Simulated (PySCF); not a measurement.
# CH₆Cl₂Ga₂: core binding energies at several levels of theory, part 2 of 2

PySCF 2.14.0. Atoms count from 0. The steps go on from the part before.

**8. X-ray photoelectron lines: SCAN, X2C**

Job settings and geometry (Å):

```
{"job": {"kind": "xps", "basis": "pcX-1"}, "charge": 0, "multiplicity": 1}
C     -2.095460    -0.260527    -0.052991
Ga    -0.592524     0.984599    -0.099183
Cl     0.964453     0.235761     1.560315
Ga     2.442926    -0.541630    -0.113366
Cl     0.915446     0.180944    -1.772339
H     -2.246253    -0.704200    -1.048361
H     -3.022747     0.247839     0.249951
H     -1.883464    -1.069196     0.661343
H     -0.437454     2.532464    -0.120971
H      2.357727    -2.094605    -0.087942
H      3.634790     0.456441    -0.152061
```

Level: delta-SCF UKS SCAN, pcX-1 on the ionised atom, pcseg-1 elsewhere, spin-free X2C.

Standard output:

```text
ground state, core basis on atom 0 (C), 144 functions
  cycle   1  E = -4844.13293599  |g| = 5.04e-01
  cycle   2  E = -4844.07687525  |g| = 6.58e-01
  cycle   3  E = -4844.20011621  |g| = 6.99e-02
  cycle   4  E = -4844.20154212  |g| = 2.18e-02
  cycle   5  E = -4844.20166615  |g| = 7.68e-03
  cycle   6  E = -4844.20168194  |g| = 1.86e-03
  cycle   7  E = -4844.20168222  |g| = 4.01e-04
  E(ground) = -4844.72758939 Eh
hole in C 1s of atom 0
  cycle   1  E = -4832.95995645  |g| = 1.50e+00
  cycle   2  E = -4832.34017465  |g| = 1.75e+00
  cycle   3  E = -4833.49038819  |g| = 3.22e-01
  cycle   4  E = -4833.52975158  |g| = 1.00e-01
  cycle   5  E = -4833.53521840  |g| = 4.08e-02
  cycle   6  E = -4833.53627393  |g| = 5.56e-03
  cycle   7  E = -4833.53629733  |g| = 2.41e-03
  cycle   8  E = -4833.53630213  |g| = 8.20e-04
  cycle   9  E = -4833.53630471  |g| = 3.96e-04
  E(ion) = -4834.06055766 Eh   <S^2> = 0.7676   hole on atom = 1.000   binding energy = 290.265 eV
ground state, core basis on atom 2 (Cl), 156 functions
  cycle   1  E = -4844.38352748  |g| = 3.14e-01
  cycle   2  E = -4844.38319970  |g| = 5.62e-02
  cycle   3  E = -4844.38241448  |g| = 7.48e-02
  cycle   4  E = -4844.38404394  |g| = 4.56e-03
  cycle   5  E = -4844.38404914  |g| = 9.39e-04
  cycle   6  E = -4844.38404982  |g| = 2.89e-04
  E(ground) = -4844.89312641 Eh
hole in Cl 1s of atom 2
  cycle   1  E = -4739.17139349  |g| = 5.47e+00
  cycle   2  E = -4739.77945203  |g| = 2.09e+00
  cycle   3  E = -4740.22502384  |g| = 6.62e-01
  cycle   4  E = -4740.40005564  |g| = 2.33e-01
  cycle   5  E = -4740.42963688  |g| = 8.57e-02
  cycle   6  E = -4740.43389143  |g| = 2.23e-02
  cycle   7  E = -4740.43414876  |g| = 6.01e-03
  cycle   8  E = -4740.43416947  |g| = 2.92e-03
  cycle   9  E = -4740.43417579  |g| = 5.61e-04
  cycle  10  E = -4740.43417558  |g| = 1.18e-04
  E(ion) = -4740.95240376 Eh   <S^2> = 0.7521   hole on atom = 1.000   binding energy = 2828.371 eV
hole in Cl 2p of atom 2
  cycle   1  E = -4836.31109950  |g| = 1.71e+00
  cycle   2  E = -4836.39092161  |g| = 1.19e+00
  cycle   3  E = -4836.76092552  |g| = 2.04e-01
  cycle   4  E = -4836.77917682  |g| = 1.25e-01
  cycle   5  E = -4836.78930868  |g| = 2.54e-02
  cycle   6  E = -4836.78972203  |g| = 5.19e-03
  cycle   7  E = -4836.78974119  |g| = 2.32e-03
  cycle   8  E = -4836.78974222  |g| = 5.31e-04
  cycle   9  E = -4836.78974195  |g| = 1.98e-04
  E(ion) = -4837.30968307 Eh   <S^2> = 0.7516   hole on atom = 1.001   binding energy = 206.356 eV
  2p3/2 = 205.834 eV   2p1/2 = 207.476 eV
```

Wall time 16 s (1 thread of Arm Neoverse V2, shared host); peak memory 0.43 GiB.

Binding energies by hole, beside the orbital energy of the ground state; the difference holds orbital relaxation and, for a density functional, its self-interaction error:

| hole | stands for | environment | ΔSCF (eV; 2p as the shell's mean) | −ε (eV) | ⟨S²⟩ |
| --- | --- | --- | --- | --- | --- |
| C1s on C0 | C0 | methyl carbon bonded to Ga | 290.26 | 273.5 | 0.768 |
| Cl1s on Cl2 | Cl2, Cl4 | chlorine bonded to 2 Ga, in a 4-membered ring | 2828.37 | 2764.0 | 0.752 |
| Cl2p on Cl2 | Cl2, Cl4 | chlorine bonded to 2 Ga, in a 4-membered ring | 206.38 | 193.8 | 0.752 |

Each hole run stands for the others of its class of like atoms.

With the spin-orbit splitting: Cl2 2p3/2 205.83, 2p1/2 207.48 eV. The table gives each 2p level as the mean over the whole 2p shell (two parts 2p3/2, one part 2p1/2), which differs a little from the single hole in the log.

**9. Core holes by ΔSCF: SCAN, X2C**

The job, as its differences from that of step 8:

```diff
@@ -1,2 +1,2 @@
-{"job": {"kind": "xps", "basis": "pcX-1"}, "charge": 0, "multiplicity": 1}
+{"job": {"kind": "xps", "basis": "def2-TZVP"}, "charge": 0, "multiplicity": 1}
 C     -2.095460    -0.260527    -0.052991
```

Level: delta-SCF UKS SCAN, def2-TZVP on the ionised atom, pcseg-1 elsewhere, spin-free X2C.

Standard output:

```text
ground state, core basis on atom 0 (C), 151 functions
  cycle   1  E = -4844.14706871  |g| = 5.26e-01
  cycle   2  E = -4844.08273178  |g| = 6.92e-01
  cycle   3  E = -4844.21907660  |g| = 7.44e-02
  cycle   4  E = -4844.22074541  |g| = 2.29e-02
  cycle   5  E = -4844.22088834  |g| = 7.57e-03
  cycle   6  E = -4844.22090952  |g| = 1.46e-03
  cycle   7  E = -4844.22091368  |g| = 3.96e-04
  E(ground) = -4844.74718115 Eh
hole in C 1s of atom 0
  cycle   1  E = -4832.97763945  |g| = 1.47e+00
  cycle   2  E = -4832.41045468  |g| = 1.59e+00
  cycle   3  E = -4833.47372382  |g| = 3.67e-01
  cycle   4  E = -4833.53302997  |g| = 9.84e-02
  cycle   5  E = -4833.53859541  |g| = 3.73e-02
  cycle   6  E = -4833.53945819  |g| = 5.75e-03
  cycle   7  E = -4833.53948067  |g| = 2.27e-03
  cycle   8  E = -4833.53948496  |g| = 8.51e-04
  cycle   9  E = -4833.53948764  |g| = 3.52e-04
  E(ion) = -4834.06385492 Eh   <S^2> = 0.7663   hole on atom = 1.000   binding energy = 290.708 eV
ground state, core basis on atom 2 (Cl), 153 functions
  cycle   1  E = -4844.23105049  |g| = 4.31e-02
  cycle   2  E = -4844.23082410  |g| = 4.68e-02
  cycle   3  E = -4844.23144247  |g| = 9.20e-03
  cycle   4  E = -4844.23145504  |g| = 2.88e-03
  cycle   5  E = -4844.23145545  |g| = 4.78e-04
  E(ground) = -4844.73961806 Eh
hole in Cl 1s of atom 2
  cycle   1  E = -4739.01107046  |g| = 3.73e+00
  cycle   2  E = -4739.43174628  |g| = 1.68e+00
  cycle   3  E = -4739.93943131  |g| = 5.52e-01
  cycle   4  E = -4740.10671063  |g| = 1.73e-01
  cycle   5  E = -4740.12299786  |g| = 7.77e-02
  cycle   6  E = -4740.12690573  |g| = 7.72e-03
  cycle   7  E = -4740.12691922  |g| = 4.82e-03
  cycle   8  E = -4740.12693438  |g| = 1.29e-03
  cycle   9  E = -4740.12693517  |g| = 2.69e-04
  E(ion) = -4740.64727082 Eh   <S^2> = 0.7518   hole on atom = 1.000   binding energy = 2832.497 eV
hole in Cl 2p of atom 2
  cycle   1  E = -4836.14977469  |g| = 1.63e+00
  cycle   2  E = -4836.14822182  |g| = 1.14e+00
  cycle   3  E = -4836.57322764  |g| = 2.50e-01
  cycle   4  E = -4836.60868235  |g| = 1.26e-01
  cycle   5  E = -4836.61857394  |g| = 3.44e-02
  cycle   6  E = -4836.61934767  |g| = 4.37e-03
  cycle   7  E = -4836.61935567  |g| = 2.48e-03
  cycle   8  E = -4836.61935866  |g| = 8.65e-04
  cycle   9  E = -4836.61936115  |g| = 2.31e-04
  E(ion) = -4837.13871908 Eh   <S^2> = 0.7514   hole on atom = 1.001   binding energy = 206.831 eV
  2p3/2 = 206.309 eV   2p1/2 = 207.930 eV
```

Wall time 18 s (1 thread of Arm Neoverse V2, shared host); peak memory 0.44 GiB.

The holes in one table. −ε is the ground-state orbital energy:

| hole | stands for | environment | ΔSCF (eV; 2p as the shell's mean) | −ε (eV) | ⟨S²⟩ |
| --- | --- | --- | --- | --- | --- |
| C1s on C0 | C0 | methyl carbon bonded to Ga | 290.71 | 273.6 | 0.766 |
| Cl1s on Cl2 | Cl2, Cl4 | chlorine bonded to 2 Ga, in a 4-membered ring | 2832.50 | 2764.7 | 0.752 |
| Cl2p on Cl2 | Cl2, Cl4 | chlorine bonded to 2 Ga, in a 4-membered ring | 206.85 | 193.9 | 0.751 |

Each hole run stands for the others of its class of like atoms.

With the spin-orbit splitting: Cl2 2p3/2 206.31, 2p1/2 207.93 eV. The table gives each 2p level as the mean over the whole 2p shell (two parts 2p3/2, one part 2p1/2), which differs a little from the single hole in the log.

**10. X-ray photoelectron lines: SCAN, non-relativistic**

The job, as its differences from that of step 9:

```diff
@@ -1,2 +1,2 @@
-{"job": {"kind": "xps", "basis": "def2-TZVP"}, "charge": 0, "multiplicity": 1}
+{"job": {"kind": "xps", "x2c": false}, "charge": 0, "multiplicity": 1}
 C     -2.095460    -0.260527    -0.052991
```

Method: delta-SCF UKS SCAN, pcX-2 on the ionised atom, pcseg-1 elsewhere, non-relativistic.

Standard output:

```text
ground state, core basis on atom 0 (C), 165 functions
  cycle   1  E = -4811.33032424  |g| = 5.67e-01
  cycle   2  E = -4811.26405796  |g| = 7.25e-01
  cycle   3  E = -4811.41005943  |g| = 9.10e-02
  cycle   4  E = -4811.41235493  |g| = 2.61e-02
  cycle   5  E = -4811.41251699  |g| = 9.33e-03
  cycle   6  E = -4811.41254456  |g| = 2.56e-03
  cycle   7  E = -4811.41254610  |g| = 5.01e-04
  cycle   8  E = -4811.41254933  |g| = 1.07e-04
  E(ground) = -4811.93857962 Eh
hole in C 1s of atom 0
  cycle   1  E = -4800.17375103  |g| = 1.50e+00
  cycle   2  E = -4799.56200323  |g| = 1.76e+00
  cycle   3  E = -4800.71038528  |g| = 3.09e-01
  cycle   4  E = -4800.74587391  |g| = 1.02e-01
  cycle   5  E = -4800.75122695  |g| = 3.89e-02
  cycle   6  E = -4800.75209391  |g| = 6.74e-03
  cycle   7  E = -4800.75212277  |g| = 3.16e-03
  cycle   8  E = -4800.75213189  |g| = 8.78e-04
  cycle   9  E = -4800.75212978  |g| = 4.59e-04
  E(ion) = -4801.27652791 Eh   <S^2> = 0.7676   hole on atom = 1.000   binding energy = 290.129 eV
ground state, core basis on atom 2 (Cl), 176 functions
  cycle   1  E = -4811.43672057  |g| = 3.87e-02
  cycle   2  E = -4811.43666946  |g| = 3.09e-02
  cycle   3  E = -4811.43686188  |g| = 9.54e-03
  cycle   4  E = -4811.43688011  |g| = 3.19e-03
  cycle   5  E = -4811.43689234  |g| = 6.83e-04
  cycle   6  E = -4811.43689010  |g| = 1.34e-04
  E(ground) = -4811.94416453 Eh
hole in Cl 1s of atom 2
  cycle   1  E = -4706.60681289  |g| = 5.43e+00
  cycle   2  E = -4707.11924911  |g| = 2.13e+00
  cycle   3  E = -4707.59716949  |g| = 7.09e-01
  cycle   4  E = -4707.81467105  |g| = 2.50e-01
  cycle   5  E = -4707.84771994  |g| = 9.95e-02
  cycle   6  E = -4707.85349898  |g| = 2.28e-02
  cycle   7  E = -4707.85374041  |g| = 7.12e-03
  cycle   8  E = -4707.85376438  |g| = 3.77e-03
  cycle   9  E = -4707.85377389  |g| = 6.96e-04
  cycle  10  E = -4707.85377363  |g| = 1.17e-04
  E(ion) = -4708.37156779 Eh   <S^2> = 0.7521   hole on atom = 1.000   binding energy = 2818.354 eV
hole in Cl 2p of atom 2
  cycle   1  E = -4803.36678959  |g| = 1.70e+00
  cycle   2  E = -4803.38401113  |g| = 1.24e+00
  cycle   3  E = -4803.80652340  |g| = 2.29e-01
  cycle   4  E = -4803.83063322  |g| = 1.36e-01
  cycle   5  E = -4803.84208558  |g| = 3.29e-02
  cycle   6  E = -4803.84273459  |g| = 6.77e-03
  cycle   7  E = -4803.84276053  |g| = 3.33e-03
  cycle   8  E = -4803.84276988  |g| = 7.30e-04
  cycle   9  E = -4803.84276744  |g| = 2.71e-04
  E(ion) = -4804.36188917 Eh   <S^2> = 0.7516   hole on atom = 1.001   binding energy = 206.324 eV
  2p3/2 = 205.804 eV   2p1/2 = 207.429 eV
```

Wall time 19 s (1 thread of Arm Neoverse V2, shared host); peak memory 0.52 GiB.

Binding energies by hole, beside the orbital energy of the ground state; the difference holds orbital relaxation and, for a density functional, its self-interaction error:

| hole | stands for | environment | ΔSCF (eV; 2p as the shell's mean) | −ε (eV) | ⟨S²⟩ |
| --- | --- | --- | --- | --- | --- |
| C1s on C0 | C0 | methyl carbon bonded to Ga | 290.13 | 273.5 | 0.768 |
| Cl1s on Cl2 | Cl2, Cl4 | chlorine bonded to 2 Ga, in a 4-membered ring | 2818.35 | 2754.0 | 0.752 |
| Cl2p on Cl2 | Cl2, Cl4 | chlorine bonded to 2 Ga, in a 4-membered ring | 206.35 | 193.7 | 0.752 |

Each hole run stands for the others of its class of like atoms.

With the spin-orbit splitting: Cl2 2p3/2 205.80, 2p1/2 207.43 eV. The table gives each 2p level as the mean over the whole 2p shell (two parts 2p3/2, one part 2p1/2), which differs a little from the single hole in the log.

**11. What came out**

The summary covers parts 1 to 2.

| quantity | value |
| --- | --- |
| point group | C1 |
| rotational constants (main isotopes) | 2.08, 0.90, 0.71 GHz |
| C1s binding energies, SCAN/pcX-2 | C0 290.25 eV |
| Cl1s binding energies, SCAN/pcX-2 | Cl2 2828.34 eV |
| Cl2p binding energies, SCAN/pcX-2 | Cl2 206.29 eV |
| C1s binding energies, B3LYP/pcX-2 | C0 290.32 eV |
| Cl1s binding energies, B3LYP/pcX-2 | Cl2 2825.87 eV |
| Cl2p binding energies, B3LYP/pcX-2 | Cl2 205.93 eV |
| C1s binding energies, PBE0/pcX-2 | C0 289.78 eV |
| Cl1s binding energies, PBE0/pcX-2 | Cl2 2825.30 eV |
| Cl2p binding energies, PBE0/pcX-2 | Cl2 205.79 eV |
| C1s binding energies, PBE/pcX-2 | C0 289.41 eV |
| Cl1s binding energies, PBE/pcX-2 | Cl2 2823.79 eV |
| Cl2p binding energies, PBE/pcX-2 | Cl2 205.31 eV |
| C1s binding energies, HF/pcX-2 | C0 290.06 eV |
| Cl1s binding energies, HF/pcX-2 | Cl2 2829.45 eV |
| Cl2p binding energies, HF/pcX-2 | Cl2 205.94 eV |
| C1s binding energies, SCAN/pcX-1 | C0 290.26 eV |
| Cl1s binding energies, SCAN/pcX-1 | Cl2 2828.37 eV |
| Cl2p binding energies, SCAN/pcX-1 | Cl2 206.38 eV |
| C1s binding energies, SCAN/def2-TZVP | C0 290.71 eV |
| Cl1s binding energies, SCAN/def2-TZVP | Cl2 2832.50 eV |
| Cl2p binding energies, SCAN/def2-TZVP | Cl2 206.85 eV |
| C1s binding energies, SCAN/pcX-2, non-relativistic | C0 290.13 eV |
| Cl1s binding energies, SCAN/pcX-2, non-relativistic | Cl2 2818.35 eV |
| Cl2p binding energies, SCAN/pcX-2, non-relativistic | Cl2 206.35 eV |

Single values in the summary come from the first run of each kind that ended normally (SCAN/pcX-2), which need not be the best level. Relaxing lowered the energy by 0.195 eV in 5 steps; the close pair that moved most is Ga3–Cl4, from 2.289 to 2.368 Å.
